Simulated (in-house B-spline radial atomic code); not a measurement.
# Re¹⁶⁺: excited configurations in jj coupling

How much energy does it take to promote electrons of Re¹⁶⁺ to other shells? Each configuration is solved by itself and compared with the reference.

Method: Dirac-Hartree-Fock, average of configuration, Fermi nucleus, basis-set limit. Code: in-house B-spline radial atomic code version 1.

### Step 1. The atom as given

| Item | Value |
| --- | --- |
| element | rhenium (Z = 75) |
| charge | +16 |
| electrons | 59 |
| configuration | 1s2 2s2 2p6 3s2 3p6 3d10 4s2 4p6 4d10 4f-6 4f+5 5s2 |
| Hamiltonian | Dirac-Coulomb |
| nucleus | Fermi, rms radius 5.370 fm |

In configurations, a minus sign after the shell means j = l − 1/2 and a plus sign j = l + 1/2; the count of electrons follows.

Settings of the run:

```ini
Z = 75
electrons = 59.0
configuration = 1s2 2s2 2p6 3s2 3p6 3d10 4s2 4p6 4d10 4f-6 4f+5 5s2
hamiltonian = dirac
method = hf
spin_polarised = False
nucleus = fermi
rms_radius = 5.3698
mass_number = 187
atomic_mass = 186.955752217
speed_of_light = 137.035999084
```

This reference run was done before. Its total energy is -16617.550074 hartree, and its levels are (the highest eight at most):

```tsv
orbital	occupation	energy (eV)	<r> (bohr)
4s1/2	2	-1012.79	0.4363
4p1/2	2	-906.07	0.4409
4p3/2	4	-826.33	0.4705
4d3/2	4	-652.89	0.4792
4d5/2	6	-632.54	0.4897
4f5/2	6	-412.78	0.5068
4f7/2	5	-407.99	0.5129
5s1/2	2	-394.61	0.9113
```

### Step 2. Run with 1s2 2s2 2p6 3s2 3p6 3d10 4s2 4p6 4d-3 4d+6 4f-4 4f+7 5s2 8d-1

Settings: those of step 1 with these lines changed.

```diff
@@ -2,3 +2,3 @@
 electrons = 59.0
-configuration = 1s2 2s2 2p6 3s2 3p6 3d10 4s2 4p6 4d10 4f-6 4f+5 5s2
+configuration = 1s2 2s2 2p6 3s2 3p6 3d10 4s2 4p6 4d-3 4d+6 4f-4 4f+7 5s2 8d-1
 hamiltonian = dirac
```

Results of the run (chosen fields of its result record, rounded):

```text
{
  "status": "converged",
  "iterations": 10,
  "energy [hartree]": {"total": -16596.7899895, "kinetic": 18767.1970117, "nuclear": -40656.986074, "coulomb": 5600.07032373, "exact_exchange": -307.07125095},
  "breit [hartree]": {"gaunt": 20.0857, "retardation": -2.125659, "frequency_dependence": -0.356381},
  "qed [hartree]": {"self_energy": 14.76063, "uehling": -2.812929, "wichmann_kroll": 0.1139595},
  "recoil [hartree]": 0.03011385,
  "total_with_corrections [hartree]": -16567.0945531,
  "orbitals [hartree, bohr; first row names the columns]": [
    ["name", "occ", "eps", "<r>"],
    ["1s1/2", 2.0, -2666.287, 0.018036],
    ["2s1/2", 2.0, -479.86488, 0.075528],
    ["2p1/2", 2.0, -458.82318, 0.062532],
    ["2p3/2", 4.0, -405.83472, 0.070566],
    ["3s1/2", 2.0, -124.83864, 0.19628],
    ["3p1/2", 2.0, -115.4677, 0.18664],
    ["3p3/2", 4.0, -103.80051, 0.20138],
    ["3d3/2", 4.0, -88.289633, 0.17647],
    ["3d5/2", 6.0, -85.880847, 0.18086],
    ["4s1/2", 2.0, -38.418381, 0.43467],
    ["4p1/2", 2.0, -34.273463, 0.43907],
    ["4p3/2", 4.0, -31.603921, 0.46796],
    ["4d3/2", 3.0, -24.9841, 0.47561],
    ["4d5/2", 6.0, -24.568338, 0.48513],
    ["4f5/2", 4.0, -16.20321, 0.49816],
    ["4f7/2", 7.0, -16.225792, 0.50198],
    ["5s1/2", 2.0, -15.282099, 0.89623],
    ["8d3/2", 1.0, -3.1243388, 3.9316]
  ],
  "sum_r [bohr^k]": {"-1": 542.1253, "1": 23.14433, "2": 27.34235},
  "energy_minus_base [hartree]": 20.7600848,
  "energy_minus_base_with_corrections [hartree]": 20.7327083
}
```

It took 1.3 s on 1 thread, shared host.

energy_minus_base is the energy less that of the reference run.

### Step 3. Run with 1s2 2s2 2p6 3s2 3p6 3d10 4s2 4p6 4d10 4f-2 4f+8 5s2 8f+1

Settings: those of step 2 with these lines changed.

```diff
@@ -2,3 +2,3 @@
 electrons = 59.0
-configuration = 1s2 2s2 2p6 3s2 3p6 3d10 4s2 4p6 4d-3 4d+6 4f-4 4f+7 5s2 8d-1
+configuration = 1s2 2s2 2p6 3s2 3p6 3d10 4s2 4p6 4d10 4f-2 4f+8 5s2 8f+1
 hamiltonian = dirac
```

Main fields:

```text
{
  "status": "converged",
  "iterations": 10,
  "energy [hartree]": {"total": -16605.0176405, "kinetic": 18776.184278, "nuclear": -40676.3883487, "coulomb": 5604.92834588, "exact_exchange": -309.741915612},
  "breit [hartree]": {"gaunt": 20.10851, "retardation": -2.128986, "frequency_dependence": -0.3562329},
  "qed [hartree]": {"self_energy": 14.7601, "uehling": -2.812781, "wichmann_kroll": 0.1139536},
  "recoil [hartree]": 0.0301172,
  "total_with_corrections [hartree]": -16575.3029616,
  "orbitals [hartree, bohr; first row names the columns]": [
    ["name", "occ", "eps", "<r>"],
    ["1s1/2", 2.0, -2666.0225, 0.018036],
    ["2s1/2", 2.0, -479.66743, 0.075537],
    ["2p1/2", 2.0, -458.62829, 0.062543],
    ["2p3/2", 4.0, -405.62019, 0.070577],
    ["3s1/2", 2.0, -124.81018, 0.19634],
    ["3p1/2", 2.0, -115.39366, 0.18666],
    ["3p3/2", 4.0, -103.79105, 0.20147],
    ["3d3/2", 4.0, -88.196214, 0.17615],
    ["3d5/2", 6.0, -85.867175, 0.18104],
    ["4s1/2", 2.0, -38.458169, 0.4347],
    ["4p1/2", 2.0, -34.339405, 0.4391],
    ["4p3/2", 4.0, -31.651006, 0.46796],
    ["4d3/2", 4.0, -24.813427, 0.47642],
    ["4d5/2", 6.0, -24.635979, 0.48507],
    ["4f5/2", 2.0, -16.25152, 0.49818],
    ["4f7/2", 8.0, -16.261791, 0.50166],
    ["5s1/2", 2.0, -15.299269, 0.89656],
    ["8f7/2", 1.0, -2.6896453, 4.3988]
  ],
  "sum_r [bohr^k]": {"-1": 542.384, "1": 23.59427, "2": 31.82623},
  "energy_minus_base [hartree]": 12.5324339,
  "energy_minus_base_with_corrections [hartree]": 12.5242998
}
```

Wall time 1.3 s (1 thread, shared host).

### Step 4. 1s2 2s2 2p6 3s2 3p6 3d10 4s2 4p6 4d-3 4d+6 4f-6 4f+5 5s2 9p+1

Settings: those of step 3 with these lines changed.

```diff
@@ -2,3 +2,3 @@
 electrons = 59.0
-configuration = 1s2 2s2 2p6 3s2 3p6 3d10 4s2 4p6 4d10 4f-2 4f+8 5s2 8f+1
+configuration = 1s2 2s2 2p6 3s2 3p6 3d10 4s2 4p6 4d-3 4d+6 4f-6 4f+5 5s2 9p+1
 hamiltonian = dirac
```

Main fields:

```text
{
  "status": "converged",
  "iterations": 10,
  "energy [hartree]": {"total": -16596.3095855, "kinetic": 18767.1051228, "nuclear": -40653.7951193, "coulomb": 5597.72024703, "exact_exchange": -307.339836073},
  "breit [hartree]": {"gaunt": 20.09452, "retardation": -2.125567, "frequency_dependence": -0.3563925},
  "qed [hartree]": {"self_energy": 14.75991, "uehling": -2.812923, "wichmann_kroll": 0.1139594},
  "recoil [hartree]": 0.03012002,
  "total_with_corrections [hartree]": -16566.6059544,
  "orbitals [hartree, bohr; first row names the columns]": [
    ["name", "occ", "eps", "<r>"],
    ["1s1/2", 2.0, -2666.3301, 0.018036],
    ["2s1/2", 2.0, -479.90764, 0.075528],
    ["2p1/2", 2.0, -458.86644, 0.062533],
    ["2p3/2", 4.0, -405.87723, 0.070565],
    ["3s1/2", 2.0, -124.88104, 0.19629],
    ["3p1/2", 2.0, -115.56223, 0.18671],
    ["3p3/2", 4.0, -103.8131, 0.20134],
    ["3d3/2", 4.0, -88.423702, 0.17667],
    ["3d5/2", 6.0, -85.858608, 0.18073],
    ["4s1/2", 2.0, -38.470634, 0.43471],
    ["4p1/2", 2.0, -34.42867, 0.43907],
    ["4p3/2", 4.0, -31.608582, 0.46806],
    ["4d3/2", 3.0, -25.231627, 0.4752],
    ["4d5/2", 6.0, -24.4932, 0.48557],
    ["4f5/2", 6.0, -16.317202, 0.49761],
    ["4f7/2", 5.0, -16.234225, 0.50263],
    ["5s1/2", 2.0, -15.336873, 0.89612],
    ["9p3/2", 1.0, -2.5913453, 4.8825]
  ],
  "sum_r [bohr^k]": {"-1": 542.0827, "1": 24.08927, "2": 36.59925},
  "energy_minus_base [hartree]": 21.2404888,
  "energy_minus_base_with_corrections [hartree]": 21.2213071
}
```

Wall time 1.4 s (1 thread, shared host).

### Step 5. 1s2 2s2 2p6 3s2 3p6 3d10 4s2 4p6 4d-4 4d+5 4f-4 4f+7 5s2 8g+1

Settings: those of step 4 with these lines changed.

```diff
@@ -2,3 +2,3 @@
 electrons = 59.0
-configuration = 1s2 2s2 2p6 3s2 3p6 3d10 4s2 4p6 4d-3 4d+6 4f-6 4f+5 5s2 9p+1
+configuration = 1s2 2s2 2p6 3s2 3p6 3d10 4s2 4p6 4d-4 4d+5 4f-4 4f+7 5s2 8g+1
 hamiltonian = dirac
```

Main fields:

```text
{
  "status": "converged",
  "iterations": 10,
  "energy [hartree]": {"total": -16596.4165739, "kinetic": 18767.8672557, "nuclear": -40655.5409002, "coulomb": 5598.2566163, "exact_exchange": -306.999545657},
  "breit [hartree]": {"gaunt": 20.09442, "retardation": -2.1255, "frequency_dependence": -0.3560295},
  "qed [hartree]": {"self_energy": 14.75922, "uehling": -2.812917, "wichmann_kroll": 0.1139591},
  "recoil [hartree]": 0.03011578,
  "total_with_corrections [hartree]": -16566.713311,
  "orbitals [hartree, bohr; first row names the columns]": [
    ["name", "occ", "eps", "<r>"],
    ["1s1/2", 2.0, -2666.3059, 0.018036],
    ["2s1/2", 2.0, -479.89096, 0.075528],
    ["2p1/2", 2.0, -458.88463, 0.062536],
    ["2p3/2", 4.0, -405.83851, 0.070565],
    ["3s1/2", 2.0, -124.86949, 0.19629],
    ["3p1/2", 2.0, -115.5109, 0.18666],
    ["3p3/2", 4.0, -103.82473, 0.20136],
    ["3d3/2", 4.0, -88.371817, 0.17622],
    ["3d5/2", 6.0, -85.87845, 0.1811],
    ["4s1/2", 2.0, -38.451943, 0.43469],
    ["4p1/2", 2.0, -34.462082, 0.43902],
    ["4p3/2", 4.0, -31.563368, 0.46811],
    ["4d3/2", 4.0, -25.036532, 0.47583],
    ["4d5/2", 5.0, -24.591124, 0.48504],
    ["4f5/2", 4.0, -16.330521, 0.49767],
    ["4f7/2", 7.0, -16.192209, 0.50257],
    ["5s1/2", 2.0, -15.31967, 0.89639],
    ["8g9/2", 1.0, -2.3345776, 4.8402]
  ],
  "sum_r [bohr^k]": {"-1": 542.106, "1": 24.04733, "2": 36.68945},
  "energy_minus_base [hartree]": 21.1335005,
  "energy_minus_base_with_corrections [hartree]": 21.1139505
}
```

Wall time 1.5 s (1 thread, shared host).

### Step 6. The excitation energies

| net move | configuration | energy above the reference (eV) | with Breit, QED, recoil (eV) | largest <r> (bohr) |
| --- | --- | --- | --- | --- |
| 4×4f5/2 → 3×4f7/2, 8f7/2 | 1s2 2s2 2p6 3s2 3p6 3d10 4s2 4p6 4d10 4f-2 4f+8 5s2 8f+1 | 341.02 | 340.80 | 4.40 |
| 4d3/2, 2×4f5/2 → 2×4f7/2, 8d3/2 | 1s2 2s2 2p6 3s2 3p6 3d10 4s2 4p6 4d-3 4d+6 4f-4 4f+7 5s2 8d-1 | 564.91 | 564.17 | 3.93 |
| 4d5/2, 2×4f5/2 → 2×4f7/2, 8g9/2 | 1s2 2s2 2p6 3s2 3p6 3d10 4s2 4p6 4d-4 4d+5 4f-4 4f+7 5s2 8g+1 | 575.07 | 574.54 | 4.84 |
| 4d3/2 → 9p3/2 | 1s2 2s2 2p6 3s2 3p6 3d10 4s2 4p6 4d-3 4d+6 4f-6 4f+5 5s2 9p+1 | 577.98 | 577.46 | 4.88 |

What this shows: The energies run from 341.02 eV (4×4f5/2 → 3×4f7/2, 8f7/2) to 577.98 eV (4d3/2 → 9p3/2). Koopmans' estimate of the ionisation threshold is 394.61 eV; 3 configurations exceed it by over 2 % and could autoionise. Two partly filled shells share a symmetry and can mix in the average, which may lower the energy, for: 4d3/2, 2×4f5/2 → 2×4f7/2, 8d3/2. These are averages over configurations, without correlation, not spectroscopic levels.
